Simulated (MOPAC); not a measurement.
# AlSiH4ClO (SMILES [SiH3][O][AlH][Cl]) at 6 levels

Aim: a comparison of 6 runs (PM3, MNDOD, PM6, PM6-D3H4, PM7) of AlSiH4ClO. 

The calculation is run with MOPAC 23.2.5.

## Step 1: The structure to begin with

AlSiH4ClO has 8 atoms, charge 0, and is taken as a singlet. As SMILES, `[SiH3][O][AlH][Cl]`. The shape comes from GFN2-xTB, which is rough for such elements, and wasn't checked as a minimum. This is one conformer, not always the lowest.

Bond lengths: Si1–O2 1.641 Å, O2–Al3 1.670 Å, Al3–Cl4 2.022 Å, Si1–H5 1.462 Å, Si1–H6 1.463 Å, Si1–H7 1.462 Å, Al3–H8 1.512 Å. Angles: Si1–O2–Al3 179.0°, O2–Al3–Cl4 122.7°, O2–Si1–H5 106.4°, O2–Si1–H6 106.3°, O2–Si1–H7 106.1°, O2–Al3–H8 114.5°, Cl4–Al3–H8 122.8°, H5–Si1–H6 112.5°, H5–Si1–H7 112.4°, H6–Si1–H7 112.6°.

## Step 2: Energy and forces at PM3 (run 1)

File job.mop:

```
DISP BONDS GRADIENTS 1SCF PM3 AUX(PRECISION=6) T=10M THREADS=1
AlClH4OSi gradient

Si     0.141690 +1     1.502020 +1     0.011680 +1
O      0.007750 +1    -0.133210 +1     0.018960 +1
Al    -0.115530 +1    -1.797820 +1     0.052980 +1
Cl    -1.235520 +1    -2.836260 +1    -1.272230 +1
H     -0.174750 +1     1.935570 +1    -1.347840 +1
H     -0.820740 +1     1.996400 +1     0.996040 +1
H      1.525030 +1     1.796600 +1     0.381800 +1
H      0.672080 +1    -2.463310 +1     1.158610 +1
```

Command:

```
$ mopac job.mop
```

job.out:

```text
MOPAC v23.2.5
PM3 CALCULATION RESULTS
[...]
           Empirical Formula: H4 O Si Al Cl  =     8 atoms
      MOLECULAR POINT GROUP   :   C1
[...]
     SCF FIELD WAS ACHIEVED
[...]
                              SUM =        -96.22636 KCAL/MOL = FINAL HEAT OF FORMATION
          TOTAL ENERGY            =       -796.68071 EV
          ELECTRONIC ENERGY       =      -1850.46244 EV
          CORE-CORE REPULSION     =       1053.78173 EV
          COSMO AREA              =        146.00 SQUARE ANGSTROMS
          COSMO VOLUME            =        138.17 CUBIC ANGSTROMS
          GRADIENT NORM           =         37.98925          =       13.43123 PER ATOM
          IONIZATION POTENTIAL    =          9.769233 EV
          HOMO LUMO ENERGIES (EV) =         -9.769 -1.614
          NO. OF FILLED LEVELS    =         12
          MOLECULAR WEIGHT        =        110.5510         POINT GROUP:  C1
[...]
                             CARTESIAN COORDINATES
   1   Si        0.141690000     1.502020000     0.011680000
   2    O        0.007750000    -0.133210000     0.018960000
   3   Al       -0.115530000    -1.797820000     0.052980000
   4   Cl       -1.235520000    -2.836260000    -1.272230000
   5    H       -0.174750000     1.935570000    -1.347840000
   6    H       -0.820740000     1.996400000     0.996040000
   7    H        1.525030000     1.796600000     0.381800000
   8    H        0.672080000    -2.463310000     1.158610000
           Empirical Formula: H4 O Si Al Cl  =     8 atoms
      MOLECULAR POINT GROUP   :   C1
[...]
              NET ATOMIC CHARGES AND DIPOLE CONTRIBUTIONS
  ATOM NO.   TYPE          CHARGE      No. of ELECS.   s-Pop       p-Pop
    1         Si           0.760041        3.2400     0.89907     2.34088
    2          O          -0.607928        6.6079     1.70693     4.90100
    3         Al           0.760208        2.2398     0.54116     1.69863
    4         Cl          -0.336648        7.3366     1.96080     5.37585
    5          H          -0.129766        1.1298     1.12977
    6          H          -0.126937        1.1269     1.12694
    7          H          -0.131310        1.1313     1.13131
    8          H          -0.187660        1.1877     1.18766
 DIPOLE           X         Y         Z       TOTAL
 POINT-CHG.     1.112     2.557     1.186     3.030
 HYBRID        -0.034     0.132    -0.056     0.148
 SUM            1.078     2.689     1.129     3.110
[...]
 * JOB ENDED NORMALLY *
[...]
```

Wall time 0.06 s (1 thread of AMD EPYC 7R43 (Zen 3), shared host).

## Step 3: The charge distribution at MNDOD (COSMO benzene) (run 2)

File alclh4osi.mop:

```
MNDOD EPS=2.27 MULLIK 1SCF DISP THREADS=1 AUX(PRECISION=6)
AlClH4OSi

Si 0.141690 1 1.502020 1 0.011680 1
O 0.007750 1 -0.133210 1 0.018960 1
Al -0.115530 1 -1.797820 1 0.052980 1
Cl -1.235520 1 -2.836260 1 -1.272230 1
H -0.174750 1 1.935570 1 -1.347840 1
H -0.820740 1 1.996400 1 0.996040 1
H 1.525030 1 1.796600 1 0.381800 1
H 0.672080 1 -2.463310 1 1.158610 1
```

Command:

```
$ mopac alclh4osi.mop
```

alclh4osi.out:

```text
MOPAC v23.2.5
MNDOD CALCULATION RESULTS
[...]
           Empirical Formula: H4 O Si Al Cl  =     8 atoms
      MOLECULAR POINT GROUP   :   C1
[...]
     SCF FIELD WAS ACHIEVED
[...]
                              SUM =       -131.86928 KCAL/MOL = FINAL HEAT OF FORMATION
          VAN DER WAALS AREA      =        146.00 SQUARE ANGSTROMS
          TOTAL ENERGY            =       -782.80609 EV
          ELECTRONIC ENERGY       =      -1349.59833 EV
          CORE-CORE REPULSION     =        566.79224 EV
          DIELECTRIC ENERGY       =         -0.13076 EV
          COSMO AREA              =        146.00 SQUARE ANGSTROMS
          COSMO VOLUME            =        138.17 CUBIC ANGSTROMS
          IONIZATION POTENTIAL    =         12.288110 EV
          HOMO LUMO ENERGIES (EV) =        -12.288  0.447
          NO. OF FILLED LEVELS    =         12
[...]
                             CARTESIAN COORDINATES
   1   Si        0.141690000     1.502020000     0.011680000
   2    O        0.007750000    -0.133210000     0.018960000
   3   Al       -0.115530000    -1.797820000     0.052980000
   4   Cl       -1.235520000    -2.836260000    -1.272230000
   5    H       -0.174750000     1.935570000    -1.347840000
   6    H       -0.820740000     1.996400000     0.996040000
   7    H        1.525030000     1.796600000     0.381800000
   8    H        0.672080000    -2.463310000     1.158610000
           Empirical Formula: H4 O Si Al Cl  =     8 atoms
      MOLECULAR POINT GROUP   :   C1
[...]
              NET ATOMIC CHARGES AND DIPOLE CONTRIBUTIONS
  ATOM NO.   TYPE          CHARGE      No. of ELECS.   s-Pop       p-Pop       d-Pop
    1         Si           1.173232        2.8268     0.95813     1.53961     0.32903
    2          O          -0.508983        6.5090     1.67148     4.83750
    3         Al           0.642538        2.3575     0.72834     1.27902     0.35010
    4         Cl          -0.104475        7.1045     1.93394     5.15823     0.01230
    5          H          -0.308420        1.3084     1.30842
    6          H          -0.308021        1.3080     1.30802
    7          H          -0.307809        1.3078     1.30781
    8          H          -0.278061        1.2781     1.27806
 DIPOLE           X         Y         Z       TOTAL
 POINT-CHG.    -0.636    -0.523    -0.767     1.125
 HYBRID         0.197     0.486     0.194     0.559
 SUM           -0.439    -0.036    -0.573     0.723
[...]
 * JOB ENDED NORMALLY *
[...]
```

Run time: 0.06 s. Hardware: 1 thread of AMD EPYC 7R43 (Zen 3), shared host.

Atomic charges (e):

```csv
atom,program's own,Mulliken
Si1,+1.173,+1.927
O2,-0.509,-0.861
Al3,+0.643,+1.328
Cl4,-0.104,-0.408
H5,-0.308,-0.512
H6,-0.308,-0.509
H7,-0.308,-0.511
H8,-0.278,-0.454
```

Runs 3 to 5 aren't shown in full; the table further down has their settings and results.

## Step 4: The charge distribution at PM7 (COSMO benzene) (run 6)

File calc.mop:

```
PM7 1SCF DISP EPS=2.27 MULLIK AUX(PRECISION=6) THREADS=1
AlClH4OSi charge 0

Si     0.141690 1     1.502020 1     0.011680 1
O      0.007750 1    -0.133210 1     0.018960 1
Al    -0.115530 1    -1.797820 1     0.052980 1
Cl    -1.235520 1    -2.836260 1    -1.272230 1
H     -0.174750 1     1.935570 1    -1.347840 1
H     -0.820740 1     1.996400 1     0.996040 1
H      1.525030 1     1.796600 1     0.381800 1
H      0.672080 1    -2.463310 1     1.158610 1
```

Command:

```
$ mopac calc.mop
```

calc.out:

```text
MOPAC v23.2.5
PM7 CALCULATION RESULTS
[...]
           Empirical Formula: H4 O Si Al Cl  =     8 atoms
      MOLECULAR POINT GROUP   :   C1
[...]
     SCF FIELD WAS ACHIEVED
[...]
                              SUM =       -149.54358 KCAL/MOL = FINAL HEAT OF FORMATION
          VAN DER WAALS AREA      =        146.00 SQUARE ANGSTROMS
          TOTAL ENERGY            =       -787.06493 EV
          ELECTRONIC ENERGY       =      -1349.37368 EV
          CORE-CORE REPULSION     =        562.30875 EV
          DIELECTRIC ENERGY       =         -0.07790 EV
          COSMO AREA              =        146.00 SQUARE ANGSTROMS
          COSMO VOLUME            =        138.17 CUBIC ANGSTROMS
          IONIZATION POTENTIAL    =         11.853658 EV
          HOMO LUMO ENERGIES (EV) =        -11.854  0.480
          NO. OF FILLED LEVELS    =         12
[...]
                             CARTESIAN COORDINATES
   1   Si        0.141690000     1.502020000     0.011680000
   2    O        0.007750000    -0.133210000     0.018960000
   3   Al       -0.115530000    -1.797820000     0.052980000
   4   Cl       -1.235520000    -2.836260000    -1.272230000
   5    H       -0.174750000     1.935570000    -1.347840000
   6    H       -0.820740000     1.996400000     0.996040000
   7    H        1.525030000     1.796600000     0.381800000
   8    H        0.672080000    -2.463310000     1.158610000
           Empirical Formula: H4 O Si Al Cl  =     8 atoms
      MOLECULAR POINT GROUP   :   C1
[...]
              NET ATOMIC CHARGES AND DIPOLE CONTRIBUTIONS
  ATOM NO.   TYPE          CHARGE      No. of ELECS.   s-Pop       p-Pop       d-Pop
    1         Si           0.243882        3.7561     0.92701     2.62729     0.20183
    2          O          -0.569960        6.5700     1.59048     4.97948
    3         Al           0.546971        2.4530     0.24090     1.35440     0.85773
    4         Cl          -0.150770        7.1508     1.95434     5.19464     0.00178
    5          H           0.049603        0.9504     0.95040
    6          H           0.050574        0.9494     0.94943
    7          H           0.052128        0.9479     0.94787
    8          H          -0.222429        1.2224     1.22243
 DIPOLE           X         Y         Z       TOTAL
 POINT-CHG.     0.159     3.483    -0.199     3.492
 HYBRID        -0.227    -0.522    -0.247     0.621
 SUM           -0.069     2.961    -0.446     2.995
[...]
 * JOB ENDED NORMALLY *
[...]
```

Wall time 0.06 s (1 thread of AMD EPYC 7R43 (Zen 3), shared host).

Atomic charges (e):

```csv
atom,program's own,Mulliken
Si1,+0.244,+0.500
O2,-0.570,-0.767
Al3,+0.547,+1.044
Cl4,-0.151,-0.441
H5,+0.050,+0.007
H6,+0.051,+0.008
H7,+0.052,+0.011
H8,-0.222,-0.362
```

## Step 5: All runs side by side

```csv
run,level,task,keywords,dielectric constant,partner,heat of formation (kcal/mol),dipole moment (D),HOMO energy (eV),LUMO energy (eV),wall time
1,PM3,gradient,BONDS DISP,–,base,-96.23,3.11,-9.77,-1.61,0.06 s
2,MNDOD (COSMO benzene),properties,DISP MULLIK,2.27,base,-131.87,0.72,-12.29,0.45,0.06 s
3,PM6,gradient,BONDS DISP,–,base,-120.53,1.40,-10.89,0.20,0.06 s
4,PM6-D3H4,gradient,BONDS DISP,–,base,-120.89,1.40,-10.89,0.20,0.06 s
5,PM7,gradient,BONDS DISP,–,base,-147.83,2.84,-11.79,0.41,0.06 s
6,PM7 (COSMO benzene),properties,DISP MULLIK,2.27,other method,-149.54,2.99,-11.85,0.48,0.06 s
```

## Step 6: What came out

```
                quantity            value
     run 6: total energy     -28.92410 Eh
    run 6: dipole moment           2.99 D
      run 6: HOMO energy        -11.85 eV
      run 6: LUMO energy          0.48 eV
    run 6: HOMO–LUMO gap         12.33 eV
run 6: dispersion energy     -0.74 kJ/mol
run 6: heat of formation  -149.5 kcal/mol
```

What this shows: The dipole moment runs from 0.72 D (MNDOD) to 3.11 D (PM3). The two ends differ in method and solvent. The HOMO–LUMO gap runs from 8.15 eV (PM3) to 12.73 eV (MNDOD). All runs together took 0.36 s, the longest 0.06 s.
